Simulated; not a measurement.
# CsCrI4: a trial structure relaxed, part 2 of 2

The task: take a trial cell of CsCrI4 to zero force and stress.

DFT PBE, scalar-relativistic, plane waves, PAW. Earlier steps stand in the parts before.

**4. Relaxation repeated from the relaxed cell**

Contents of input.yaml:

```yaml
crystal:
  lattice:
    - [5.5316375703, 0.0, 0.0]
    - [0.0, 5.5316375703, 0.0]
    - [0.0, 0.0, 9.1992124658]
  atoms:
    - { symbol: Cs, position: [0.5, 0.5, 0.5] }
    - { symbol: Cr, position: [0.0, 0.0, 0.0], spin: 3.46 }
    - { symbol: I, position: [0.0, 0.0, 0.701422059] }
    - { symbol: I, position: [0.5, 0.0, 0.0] }
    - { symbol: I, position: [0.0, 0.5, 0.0] }
    - { symbol: I, position: [0.0, 0.0, 0.298577941] }
basis:
  ecutwfc: 420
kpoints:
  mp_grid: { grid: [8, 8, 4] }
hamiltonian:
  xc: pbe
scf:
  occupations: { method: gaussian, width: 0.1 }
output:
  forces: true
  stress: true
  eigenvalues: true
  populations: true
magnetization:
  spin_polarized: true
relax:
  adjacent_minimum: "off"
  f_tol: 0.01
  max_steps: 80
  cell: { stress_tol: 0.05 }
```

Launch:

```console
dft run input.yaml --threads 1 --pin off --max-ram 2560MiB --backend cpu --events-out ev --progress --plain --runs-dir out
```

The log of the run, cut to the lines that bear on the results:

```text
Warning: RAYON_NUM_THREADS=1 ignored (pool sized by the plan → 1); use --threads N
[...]
Pseudopotentials: kind: paw
Pseudopotential: Cs, paw, valence charge 9, recommended cutoff 420 eV (normal), Cs.paw
Pseudopotential: Cr, paw, valence charge 14, recommended cutoff 420 eV (normal), Cr.paw
Pseudopotential: I, paw, valence charge 17, recommended cutoff 420 eV (normal), I.paw
Functional definition: PBE
[...]
Crystal: 6 atoms, lattice volume = 281.487 Å³
Basis set: ecut = 420 eV, 5483 PW (Γ), exchange–correlation on 80×80×128 points (8 copies of the dense FFT grid, shifted against one another)
Bands: 57, of which v1, the nominal top of the filled ones, is band 46 counted from 1 (45 counted from 0)
Symmetry: 16 space group operations
Space group: P4/mmm (ITA 123), of the structure as read, at distance tolerance 6.6e-5 Å
[...]
--- Relaxed structure (1 steps of the walk, 1 accepted, 1 SCFs on fresh bases) ---
  F+E_penalty+E_count = -39104.00230691 eV   max|allowed force component| = 2.681e-3 eV/Å   (the final SCF, on the basis selected at the relaxed cell)
  cell:  # Å, volume = 281.4868 Å³
    - [5.5316375703, 0.0, 0.0]
    - [0.0, 5.5316375703, 0.0]
    - [0.0, 0.0, 9.1992124658]
  atoms:
    - { symbol: Cs, position: [0.5000000000000001, 0.5000000000000001, 0.5] }
    - { symbol: Cr, position: [0.0, 0.0, 0.0] }
    - { symbol: I, position: [0.0, 0.0, 0.7014220590000001] }
    - { symbol: I, position: [0.5000000000000001, 0.0, 0.0] }
    - { symbol: I, position: [0.0, 0.5000000000000001, 0.0] }
    - { symbol: I, position: [0.0, 0.0, 0.29857794100000007] }
--- Löwdin populations: 6 sites ---
  site symbol       q [e]    m [muB]
     0     Cs      8.2401     0.0080
     1     Cr     13.3582     3.3638
     2      I     17.3875    -0.0616
     3      I     17.1905    -0.0655
     4      I     17.1905    -0.0655
     5      I     17.3875    -0.0616
  spilling = 0.002702 (of n_electrons = 91.000000)
```

Wall time 8.5 min (1 thread of Intel Xeon at 2.50GHz (Skylake/Cascade Lake), shared host); peak memory 1.3 GiB.

The steps of the relaxation:

| step | energy from step 1 (eV/cell) | largest force component (eV/Å) | pressure (GPa) | volume (Å³) |
| --- | --- | --- | --- | --- |
| 1 | 0.0000 | 0.0027 | 0.00 | 281.49 |
| 2 | 0.0000 | 0.0027 | 0.00 | 281.49 |

Step 1 is the start. Step 2 repeats the geometry before it on a plane-wave basis chosen anew for that cell, so its energy need not be comparable with the rows above.

|  | before | after | change |
| --- | --- | --- | --- |
| a (Å) | 5.532 | 5.532 | 0.0 % |
| b (Å) | 5.532 | 5.532 | 0.0 % |
| c (Å) | 9.199 | 9.199 | 0.0 % |
| volume (Å³/atom) | 46.91 | 46.91 | 0.0 % |
| shortest distance (Å) | 2.747 | 2.747 | 0.0 % |
| space group (0.01 Å) | P4/mmm | P4/mmm | same |

Forces and stress were held to the start's 16 operations: a distortion of lower symmetry was not tested.

By site:

```
atom  moment in the atom's sphere (μB)  Löwdin electrons
 Cs1                              0.00              8.24
 Cr2                              3.15             13.36
  I3                             -0.04             17.39
  I4                             -0.05             17.19
  I5                             -0.05             17.19
  I6                             -0.04             17.39
```

The Löwdin counts miss 0.25 of the 91 electrons, which the atomic orbitals do not span, so they are no charges.

**5. Results**

The summary covers parts 1 to 2. Changes of volume or cell count from the first structure of part 1.

| quantity | value |
| --- | --- |
| symmetry at the end (tolerance 0.05 Å) | space group P4/mmm (No. 123) |
| conventional cell | a = 5.532 Å, b = 5.532 Å, c = 9.199 Å, α = 90.00°, β = 90.00°, γ = 90.00° |
| volume | 46.91 Å³/atom |
| energy over the elements | -0.64 eV/atom |
| gap on the mesh | none (metal) |
| total moment | 3.16 μB/cell |

**Reading.** The space group P4/mmm (No. 123) is kept, and the volume per atom shrinks by 7.7 % from the first guess. It lies below the elements, which doesn't yet make it stable: competing phases were not computed in this session. No finished test with a distortion of lower symmetry is shown, so the end may be a saddle point. Unless an input says otherwise, spin-orbit coupling is left out for I. Other magnetic orders were not searched.
